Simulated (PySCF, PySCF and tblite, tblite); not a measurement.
# C6H12FN: a path driven as rotation about a bond, and NMR exchange, part 2 of 3

PySCF and tblite. Atoms count from 0. Earlier steps stand in the parts before.

### Step 9. Shieldings, end: PBE0/pcSseg-1

What the job is given:

```
{"job": {"kind": "nmr", "xc": "PBE0", "basis": "pcSseg-1", "pop": false}, "charge": 0, "multiplicity": 1}
C      3.038914    -0.400095     0.621196
C      2.143578     0.035146    -0.538874
C      0.713365    -0.338157    -0.291819
C     -0.284879     0.537933    -0.211995
F     -0.013134     1.865664    -0.332428
N     -1.643103     0.309516    -0.109393
C     -2.079367    -1.063394    -0.055516
C     -2.423604     1.219370     0.703635
H      2.975792    -1.476323     0.768709
H      2.732085     0.091546     1.541672
H      4.075084    -0.139388     0.418556
H      2.490169    -0.452489    -1.455651
H      2.224690     1.113348    -0.678986
H      0.509208    -1.387199    -0.161811
H     -1.644605    -1.613671    -0.888122
H     -3.163964    -1.082864    -0.154009
H     -1.804411    -1.560350     0.884261
H     -2.378969     0.958206     1.769173
H     -2.057469     2.234717     0.574663
H     -3.462642     1.179910     0.376137
```

Standard output:

```text
coarse grid: 16104 points
cycle   1  E = -389.8088929004  dE =  9.167e-01  |g| = 5.911e-01  |ddm| = 3.807e+00
cycle   2  E = -389.7472506832  dE =  6.164e-02  |g| = 8.167e-01  |ddm| = 1.011e+00
cycle   3  E = -389.8820399631  dE = -1.348e-01  |g| = 1.174e-01  |ddm| = 6.305e-01
cycle   4  E = -389.8850695705  dE = -3.030e-03  |g| = 4.529e-02  |ddm| = 1.519e-01
cycle   5  E = -389.8854908438  dE = -4.213e-04  |g| = 1.277e-02  |ddm| = 4.110e-02
cycle   6  E = -389.8855220642  dE = -3.122e-05  |g| = 3.394e-03  |ddm| = 1.216e-02
cycle   7  E = -389.8855244717  dE = -2.407e-06  |g| = 6.784e-04  |ddm| = 3.225e-03
final grid: 154312 points
cycle   8  E = -389.9396347561  dE = -6.066e-05  |g| = 9.379e-03  |ddm| = 3.954e-02
cycle   9  E = -389.9396282759  dE =  6.480e-06  |g| = 1.107e-02  |ddm| = 1.767e-02
cycle  10  E = -389.9396568064  dE = -2.853e-05  |g| = 1.475e-03  |ddm| = 9.391e-03
cycle  11  E = -389.9396571513  dE = -3.449e-07  |g| = 2.238e-04  |ddm| = 1.205e-03
cycle  12  E = -389.9396571588  dE = -7.569e-09  |g| = 6.679e-05  |ddm| = 1.799e-04
cycle  13  E = -389.9396571598  dE = -9.660e-10  |g| = 2.239e-05  |ddm| = 8.158e-05
converged SCF energy = -389.9396571598

GIAO shielding tensors (ppm)
atom      isotropic    diamagn.    paramagn.     s11        s22        s33       span
  0 C      167.382     246.095     -78.713    153.657    162.132    186.357     32.700
  1 C      164.618     245.585     -80.967    150.399    170.804    172.653     22.254
  2 C       99.772     262.038    -162.266     30.318    112.019    156.978    126.660
  3 C       20.003     251.710    -231.707    -67.424     60.672     66.761    134.185
  4 F      289.629     478.111    -188.482    206.735    305.076    357.077    150.342
  5 N      197.869     330.468    -132.599    153.954    183.803    255.851    101.898
  6 C      147.670     247.736    -100.066    128.113    130.763    184.136     56.023
  7 C      148.305     244.974     -96.669    124.820    133.779    186.315     61.495
  8 H       30.759      29.581       1.177     26.839     29.156     36.281      9.442
  9 H       30.835      30.074       0.761     26.919     29.637     35.949      9.029
 10 H       30.515      27.208       3.307     25.980     27.534     38.030     12.049
 11 H       29.732      29.945      -0.213     24.236     28.453     36.509     12.273
 12 H       29.214      31.450      -2.236     24.078     30.144     33.420      9.342
 13 H       28.276      37.185      -8.909     24.151     27.430     33.246      9.095
 14 H       28.963      31.390      -2.427     24.908     27.147     34.833      9.925
 15 H       29.216      29.826      -0.610     24.595     27.368     35.685     11.089
 16 H       29.364      31.504      -2.141     25.726     27.267     35.099      9.373
 17 H       29.503      29.643      -0.141     25.580     26.756     36.172     10.593
 18 H       28.073      30.058      -1.985     22.582     28.271     33.367     10.785
 19 H       29.314      28.701       0.613     24.986     26.899     36.056     11.070
```

It took 74 s on 1 thread of Intel Xeon at 2.50GHz, shared host; peak memory 0.87 GiB.

This run: HOMO -5.74 eV, LUMO 1.18 eV; dipole 2.08 D.

### Step 10. Single-point energy, saddle of leg 1: PBE0/pcSseg-1

What the job is given:

```
{"job": {"kind": "sp", "xc": "PBE0", "basis": "pcSseg-1", "pop": false}, "charge": 0, "multiplicity": 1}
C      2.966641     0.083815     0.655242
C      2.100453    -0.212637    -0.568275
C      0.657637    -0.316810    -0.191068
C     -0.320901     0.429881    -0.675303
F     -0.048931     1.380630    -1.615798
N     -1.691454     0.400700    -0.364721
C     -2.362046    -0.823905    -0.752647
C     -1.999208     0.818220     0.988557
H      2.853887    -0.698194     1.403423
H      2.678186     1.032524     1.102072
H      4.014314     0.140567     0.370494
H      2.419953    -1.160582    -1.011304
H      2.228718     0.572817    -1.313612
H      0.403876    -1.056831     0.554377
H     -2.108761    -1.056461    -1.785098
H     -3.437846    -0.665705    -0.682560
H     -2.090889    -1.680913    -0.118533
H     -1.698870     0.077529     1.744391
H     -1.490416     1.757700     1.195305
H     -3.074343     0.977655     1.065059
```

Standard output:

```text
coarse grid: 16104 points
cycle   1  E = -389.8047710555  dE =  8.740e-01  |g| = 5.821e-01  |ddm| = 3.773e+00
cycle   2  E = -389.7584760309  dE =  4.630e-02  |g| = 7.858e-01  |ddm| = 9.758e-01
cycle   3  E = -389.8746751509  dE = -1.162e-01  |g| = 9.879e-02  |ddm| = 5.626e-01
cycle   4  E = -389.8766960543  dE = -2.021e-03  |g| = 4.286e-02  |ddm| = 1.359e-01
cycle   5  E = -389.8771045561  dE = -4.085e-04  |g| = 1.233e-02  |ddm| = 4.366e-02
cycle   6  E = -389.8771319286  dE = -2.737e-05  |g| = 4.050e-03  |ddm| = 1.238e-02
cycle   7  E = -389.8771353258  dE = -3.397e-06  |g| = 9.013e-04  |ddm| = 3.849e-03
final grid: 154312 points
cycle   8  E = -389.9305508251  dE = -5.064e-05  |g| = 9.658e-03  |ddm| = 3.681e-02
cycle   9  E = -389.9305417444  dE =  9.081e-06  |g| = 1.194e-02  |ddm| = 1.872e-02
cycle  10  E = -389.9305737656  dE = -3.202e-05  |g| = 1.636e-03  |ddm| = 1.036e-02
cycle  11  E = -389.9305742049  dE = -4.393e-07  |g| = 2.135e-04  |ddm| = 1.454e-03
cycle  12  E = -389.9305742110  dE = -6.092e-09  |g| = 1.198e-04  |ddm| = 2.676e-04
cycle  13  E = -389.9305742142  dE = -3.194e-09  |g| = 3.434e-05  |ddm| = 1.180e-04
cycle  14  E = -389.9305742144  dE = -2.542e-10  |g| = 1.007e-05  |ddm| = 3.811e-05
converged SCF energy = -389.9305742144
```

Wall time 45 s (1 thread of Intel Xeon at 2.50GHz, shared host); peak memory 0.67 GiB.

This run: HOMO -6.71 eV, LUMO 0.63 eV; dipole 2.19 D.

### Step 11. Barriers, rates and exchange

What the job is given:

```
{"job": {"smiles": "CC/C=C(\\F)N(C)C", "charge": 0, "mult": 1, "motion": "rotation", "what": "enamine", "atoms": [3, 5], "drives": [{"terms": [["t", [2, 3, 5, 6], 0.25], ["t", [2, 3, 5, 7], 0.25], ["t", [4, 3, 5, 6], 0.25], ["t", [4, 3, 5, 7], 0.25]], "by": 180, "n": 12}], "flip": [3, 5], "study": "path", "level": {"kind": "nmr", "xc": "PBE0", "basis": "pcSseg-1"}, "fields": [100, 400, 700], "first": 5, "seed": 868, "kind": "path"}, "charge": 0, "multiplicity": 1}
C      3.065946     0.595581     0.553999
C      2.175705    -0.432797    -0.144348
C      0.760703    -0.344197     0.340555
C     -0.274480    -0.015383    -0.428059
F     -0.075725     0.181618    -1.759618
N     -1.583151     0.242807    -0.071920
C     -2.631962    -0.210510    -0.962234
C     -1.916589     0.163639     1.328252
H      3.048381     0.446434     1.631762
H      2.717798     1.603579     0.340403
H      4.093455     0.503858     0.209737
H      2.563643    -1.435206     0.061248
H      2.208004    -0.271965    -1.222320
H      0.602493    -0.531372     1.388899
H     -2.314559    -0.094291    -1.995348
H     -3.519729     0.401171    -0.799738
H     -2.891141    -1.262821    -0.786250
H     -1.911766    -0.866516     1.708694
H     -1.208287     0.757394     1.903263
H     -2.913886     0.579655     1.466737
```

Standard output:

```text
stationary points (kcal/mol above the start)
  n  kind          group   xTB      DFT    lowest mode
  0  minimum      C1       0.00     0.00      41.1
  1  saddle       C1       5.19     5.59     -83.6
  2  saddle       C1       2.74     2.68     -28.3
  3  minimum      C1       0.11     0.02      40.1

GFN2-xTB energies: T/K, barrier G, reaction G (kcal/mol), k forward, k back (1/s)
 150.00     2.48     0.09    7.6e+08   1.02e+09
 200.00     2.57     0.08   6.48e+09      8e+09
 250.00     2.67     0.08   2.42e+10   2.84e+10
 298.15     2.78     0.08   5.78e+10   6.59e+10
 350.00     2.91     0.07   1.15e+11   1.28e+11
 400.00     3.04     0.07   1.92e+11    2.1e+11
 500.00     3.31     0.07   4.05e+11   4.33e+11

PBE0/pcSseg-1 + D3(BJ) energies: T/K, barrier G, reaction G (kcal/mol), k forward, k back (1/s)
 150.00     2.42    -0.01   9.19e+08   9.02e+08
 200.00     2.51    -0.01   7.47e+09   7.31e+09
 250.00     2.62    -0.01    2.7e+10   2.63e+10
 298.15     2.72    -0.02    6.3e+10   6.14e+10
 350.00     2.85    -0.02   1.23e+11    1.2e+11
 400.00     2.98    -0.02   2.02e+11   1.96e+11
 500.00     3.25    -0.03   4.16e+11   4.05e+11
```

Barriers by level (kcal/mol; entropies in cal/(mol K)). Zero-point and thermal terms come from xTB in every row. ΔG‡ leaves symmetry out; the rate counts one path and all 2 saddles; effective ΔG‡, where given, is the barrier that would give that rate by Eyring's equation alone:

```
                 level   ΔE‡  with zero-point   ΔH‡   ΔS‡  ΔG‡ (298 K)  ΔE of reaction  k at 298 K (1/s)  effective ΔG‡
              GFN2-xTB  2.74             2.30  1.85  -3.1         2.78            0.11           5.8e+10           2.77
PBE0/pcSseg-1 + D3(BJ)  2.68             2.25  1.79  -3.1         2.72            0.02           6.3e+10           2.72
```

Sites that the driver pairs across this motion, and where their lines would merge (no couplings; faster rotations or exchange between molecules can average them sooner):

```
nucleus                            sites: shielding (ppm)  proton frequency (MHz)  spread (Hz)  coalescence (K)  lines at 298 K
    ¹⁹F                        F4: 288.9; F4 (end): 289.6                     700          452               55               –
     ¹H  H14, H15, H16: 28.97; H14, H15, H16 (end): 29.18                     700          150               52               –
     ¹H  H17, H18, H19: 29.18; H17, H18, H19 (end): 28.96                     700          150               52               –
    ¹³C                        C7: 147.6; C7 (end): 148.3                     700          120               52               –
    ¹³C                        C6: 148.2; C6 (end): 147.7                     700          100               52               –
    ¹³C                        C0: 167.8; C0 (end): 167.4                     700           68               51               –
     ¹H                      H12: 29.18; H12 (end): 29.21                     700           24               48               –
```

Rows that set an atom against itself at the end compare its shielding in the two forms.

### Step 12. Shieldings, start: PBE0/pcSseg-1 in dichloromethane

What the job is given:

```
{"job": {"kind": "nmr", "xc": "PBE0", "basis": "pcSseg-1", "solvent": "dichloromethane", "pop": false}, "charge": 0, "multiplicity": 1}
C      3.065946     0.595581     0.553999
C      2.175705    -0.432797    -0.144348
C      0.760703    -0.344197     0.340555
C     -0.274480    -0.015383    -0.428059
F     -0.075725     0.181618    -1.759618
N     -1.583151     0.242807    -0.071920
C     -2.631962    -0.210510    -0.962234
C     -1.916589     0.163639     1.328252
H      3.048381     0.446434     1.631762
H      2.717798     1.603579     0.340403
H      4.093455     0.503858     0.209737
H      2.563643    -1.435206     0.061248
H      2.208004    -0.271965    -1.222320
H      0.602493    -0.531372     1.388899
H     -2.314559    -0.094291    -1.995348
H     -3.519729     0.401171    -0.799738
H     -2.891141    -1.262821    -0.786250
H     -1.911766    -0.866516     1.708694
H     -1.208287     0.757394     1.903263
H     -2.913886     0.579655     1.466737
```

Standard output:

```text
coarse grid: 16104 points
cycle   1  E = -389.8163963213  dE =  9.099e-01  |g| = 5.836e-01  |ddm| = 3.802e+00
cycle   2  E = -389.7631152829  dE =  5.328e-02  |g| = 7.863e-01  |ddm| = 9.399e-01
cycle   3  E = -389.8875939306  dE = -1.245e-01  |g| = 9.938e-02  |ddm| = 5.730e-01
cycle   4  E = -389.8896602266  dE = -2.066e-03  |g| = 3.978e-02  |ddm| = 1.180e-01
cycle   5  E = -389.8899878325  dE = -3.276e-04  |g| = 1.100e-02  |ddm| = 3.591e-02
cycle   6  E = -389.8900115010  dE = -2.367e-05  |g| = 3.061e-03  |ddm| = 1.006e-02
cycle   7  E = -389.8900134724  dE = -1.971e-06  |g| = 5.073e-04  |ddm| = 2.526e-03
final grid: 154312 points
cycle   8  E = -389.9439479606  dE = -5.992e-05  |g| = 9.263e-03  |ddm| = 3.745e-02
cycle   9  E = -389.9439427899  dE =  5.171e-06  |g| = 1.079e-02  |ddm| = 1.671e-02
cycle  10  E = -389.9439693757  dE = -2.659e-05  |g| = 1.415e-03  |ddm| = 8.744e-03
cycle  11  E = -389.9439696899  dE = -3.142e-07  |g| = 2.026e-04  |ddm| = 1.121e-03
cycle  12  E = -389.9439696960  dE = -6.111e-09  |g| = 6.891e-05  |ddm| = 1.859e-04
cycle  13  E = -389.9439696971  dE = -1.083e-09  |g| = 1.989e-05  |ddm| = 7.726e-05
cycle  14  E = -389.9439696972  dE = -8.322e-11  |g| = 5.701e-06  |ddm| = 1.967e-05
converged SCF energy = -389.9439696972

GIAO shielding tensors (ppm)
atom      isotropic    diamagn.    paramagn.     s11        s22        s33       span
  0 C      168.340     246.163     -77.823    154.416    163.281    187.322     32.906
  1 C      164.760     246.190     -81.430    150.313    170.104    173.864     23.551
  2 C      100.736     261.559    -160.823     32.069    112.882    157.257    125.188
  3 C       19.714     251.742    -232.028    -67.910     61.326     65.726    133.636
  4 F      293.595     478.754    -185.160    213.146    308.270    359.367    146.221
  5 N      196.603     331.186    -134.584    153.012    183.115    253.681    100.669
  6 C      148.758     244.982     -96.225    125.025    134.006    187.241     62.216
  7 C      147.998     247.887     -99.889    128.567    130.954    184.473     55.906
  8 H       30.662      29.207       1.455     26.691     29.095     36.200      9.509
  9 H       30.855      29.930       0.925     26.866     29.679     36.020      9.154
 10 H       30.487      27.013       3.473     25.902     27.467     38.091     12.189
 11 H       29.692      30.144      -0.451     24.198     28.489     36.390     12.192
 12 H       29.265      31.695      -2.430     24.141     30.220     33.434      9.293
 13 H       28.033      36.626      -8.592     23.755     27.484     32.862      9.107
 14 H       28.174      30.147      -1.973     22.611     28.389     33.521     10.910
 15 H       29.102      28.631       0.471     24.760     26.634     35.912     11.152
 16 H       29.381      29.012       0.368     25.398     26.522     36.222     10.824
 17 H       29.250      30.894      -1.644     25.729     26.829     35.191      9.462
 18 H       28.955      31.718      -2.763     24.676     27.457     34.733     10.057
 19 H       28.980      29.707      -0.727     24.331     27.086     35.524     11.194
```

It took 84 s on 1 thread of Intel Xeon at 2.50GHz, shared host; peak memory 1.1 GiB.

This run: HOMO -5.76 eV, LUMO 1.15 eV; dipole 2.55 D.

### Step 13. Single-point energy: PBE0/pcSseg-1 in dichloromethane

What the job is given:

```
{"job": {"kind": "sp", "xc": "PBE0", "basis": "pcSseg-1", "solvent": "dichloromethane", "pop": false}, "charge": 0, "multiplicity": 1}
C      2.953358     0.071878     0.656136
C      2.086743    -0.195106    -0.573545
C      0.641959    -0.290221    -0.201614
C     -0.327622     0.460022    -0.693031
F     -0.037985     1.418010    -1.645868
N     -1.673850     0.375161    -0.337688
C     -2.167285     1.593919     0.285276
C     -2.519629    -0.061667    -1.438016
H      2.828082    -0.720449     1.390797
H      2.675037     1.016376     1.117724
H      4.002468     0.120672     0.374919
H      2.396995    -1.139506    -1.030232
H      2.227647     0.599683    -1.306803
H      0.367705    -1.022129     0.541703
H     -1.511938     1.852141     1.115529
H     -3.168202     1.403788     0.670168
H     -2.210196     2.440913    -0.412631
H     -2.585164     0.681062    -2.244468
H     -2.116232    -0.988539    -1.842482
H     -3.519946    -0.249797    -1.050555
```

Standard output:

```text
coarse grid: 16104 points
cycle   1  E = -389.8168791562  dE =  8.517e-01  |g| = 5.770e-01  |ddm| = 3.790e+00
cycle   2  E = -389.7729046787  dE =  4.397e-02  |g| = 7.688e-01  |ddm| = 9.149e-01
cycle   3  E = -389.8844698729  dE = -1.116e-01  |g| = 9.238e-02  |ddm| = 5.465e-01
cycle   4  E = -389.8862571555  dE = -1.787e-03  |g| = 3.646e-02  |ddm| = 1.075e-01
cycle   5  E = -389.8865499895  dE = -2.928e-04  |g| = 9.689e-03  |ddm| = 3.476e-02
cycle   6  E = -389.8865669251  dE = -1.694e-05  |g| = 3.435e-03  |ddm| = 9.634e-03
cycle   7  E = -389.8865693959  dE = -2.471e-06  |g| = 6.424e-04  |ddm| = 2.939e-03
final grid: 154312 points
cycle   8  E = -389.9397635864  dE = -4.520e-05  |g| = 1.001e-02  |ddm| = 3.273e-02
cycle   9  E = -389.9397551938  dE =  8.393e-06  |g| = 1.228e-02  |ddm| = 1.815e-02
cycle  10  E = -389.9397877109  dE = -3.252e-05  |g| = 1.597e-03  |ddm| = 9.882e-03
cycle  11  E = -389.9397881189  dE = -4.081e-07  |g| = 1.873e-04  |ddm| = 1.218e-03
cycle  12  E = -389.9397881240  dE = -5.110e-09  |g| = 8.054e-05  |ddm| = 1.889e-04
cycle  13  E = -389.9397881256  dE = -1.532e-09  |g| = 1.706e-05  |ddm| = 8.163e-05
cycle  14  E = -389.9397881256  dE = -5.764e-11  |g| = 7.136e-06  |ddm| = 1.850e-05
converged SCF energy = -389.9397881256
```

Run time: 45 s. Hardware: 1 thread of Intel Xeon at 2.50GHz, shared host; peak memory 0.78 GiB.

Key values: HOMO -6.89 eV, LUMO 0.70 eV; dipole 1.10 D.

### Step 14. Shieldings, end: PBE0/pcSseg-1 in dichloromethane

What the job is given:

```
{"job": {"kind": "nmr", "xc": "PBE0", "basis": "pcSseg-1", "solvent": "dichloromethane", "pop": false}, "charge": 0, "multiplicity": 1}
C      3.038914    -0.400095     0.621196
C      2.143578     0.035146    -0.538874
C      0.713365    -0.338157    -0.291819
C     -0.284879     0.537933    -0.211995
F     -0.013134     1.865664    -0.332428
N     -1.643103     0.309516    -0.109393
C     -2.079367    -1.063394    -0.055516
C     -2.423604     1.219370     0.703635
H      2.975792    -1.476323     0.768709
H      2.732085     0.091546     1.541672
H      4.075084    -0.139388     0.418556
H      2.490169    -0.452489    -1.455651
H      2.224690     1.113348    -0.678986
H      0.509208    -1.387199    -0.161811
H     -1.644605    -1.613671    -0.888122
H     -3.163964    -1.082864    -0.154009
H     -1.804411    -1.560350     0.884261
H     -2.378969     0.958206     1.769173
H     -2.057469     2.234717     0.574663
H     -3.462642     1.179910     0.376137
```

Standard output:

```text
coarse grid: 16104 points
cycle   1  E = -389.8163134943  dE =  9.098e-01  |g| = 5.836e-01  |ddm| = 3.806e+00
cycle   2  E = -389.7631465351  dE =  5.317e-02  |g| = 7.861e-01  |ddm| = 9.361e-01
cycle   3  E = -389.8874415833  dE = -1.243e-01  |g| = 9.927e-02  |ddm| = 5.703e-01
cycle   4  E = -389.8895037805  dE = -2.062e-03  |g| = 3.976e-02  |ddm| = 1.189e-01
cycle   5  E = -389.8898308648  dE = -3.271e-04  |g| = 1.105e-02  |ddm| = 3.549e-02
cycle   6  E = -389.8898548169  dE = -2.395e-05  |g| = 3.035e-03  |ddm| = 9.901e-03
cycle   7  E = -389.8898567529  dE = -1.936e-06  |g| = 5.091e-04  |ddm| = 2.471e-03
final grid: 154312 points
cycle   8  E = -389.9439375134  dE = -6.193e-05  |g| = 9.114e-03  |ddm| = 3.970e-02
cycle   9  E = -389.9439333118  dE =  4.202e-06  |g| = 1.037e-02  |ddm| = 1.631e-02
cycle  10  E = -389.9439584512  dE = -2.514e-05  |g| = 1.363e-03  |ddm| = 8.417e-03
cycle  11  E = -389.9439587384  dE = -2.871e-07  |g| = 2.076e-04  |ddm| = 1.073e-03
cycle  12  E = -389.9439587446  dE = -6.201e-09  |g| = 7.044e-05  |ddm| = 1.737e-04
cycle  13  E = -389.9439587457  dE = -1.125e-09  |g| = 1.847e-05  |ddm| = 7.856e-05
cycle  14  E = -389.9439587458  dE = -7.537e-11  |g| = 5.134e-06  |ddm| = 1.856e-05
converged SCF energy = -389.9439587458

GIAO shielding tensors (ppm)
atom      isotropic    diamagn.    paramagn.     s11        s22        s33       span
  0 C      167.961     246.413     -78.453    153.865    162.810    187.206     33.341
  1 C      165.054     246.058     -81.005    150.970    170.989    173.201     22.231
  2 C      100.626     262.142    -161.515     31.480    112.431    157.967    126.487
  3 C       19.692     252.070    -232.378    -68.084     60.231     66.928    135.011
  4 F      294.274     478.653    -184.379    212.953    309.345    360.525    147.572
  5 N      196.621     330.838    -134.216    152.626    183.208    254.031    101.405
  6 C      148.045     247.974     -99.929    128.504    131.089    184.543     56.039
  7 C      148.845     245.184     -96.339    125.365    134.096    187.075     61.710
  8 H       30.656      29.515       1.141     26.699     29.026     36.243      9.545
  9 H       30.886      30.139       0.748     26.943     29.686     36.031      9.088
 10 H       30.460      27.157       3.303     25.894     27.452     38.036     12.142
 11 H       29.670      29.920      -0.249     24.150     28.371     36.490     12.339
 12 H       29.302      31.604      -2.302     24.169     30.257     33.481      9.311
 13 H       28.046      36.988      -8.942     23.847     27.387     32.903      9.056
 14 H       28.952      31.327      -2.375     24.853     27.102     34.901     10.048
 15 H       28.992      29.601      -0.609     24.303     27.128     35.546     11.242
 16 H       29.255      31.406      -2.151     25.595     27.099     35.072      9.477
 17 H       29.368      29.524      -0.156     25.413     26.610     36.081     10.668
 18 H       28.164      30.113      -1.949     22.656     28.330     33.506     10.851
 19 H       29.114      28.496       0.617     24.755     26.661     35.925     11.170
```

Run time: 79 s. Hardware: 1 thread of Intel Xeon at 2.50GHz, shared host; peak memory 1.1 GiB.

In short: HOMO -5.76 eV, LUMO 1.21 eV; dipole 2.56 D.

(Part 2 of 3 ends here.)
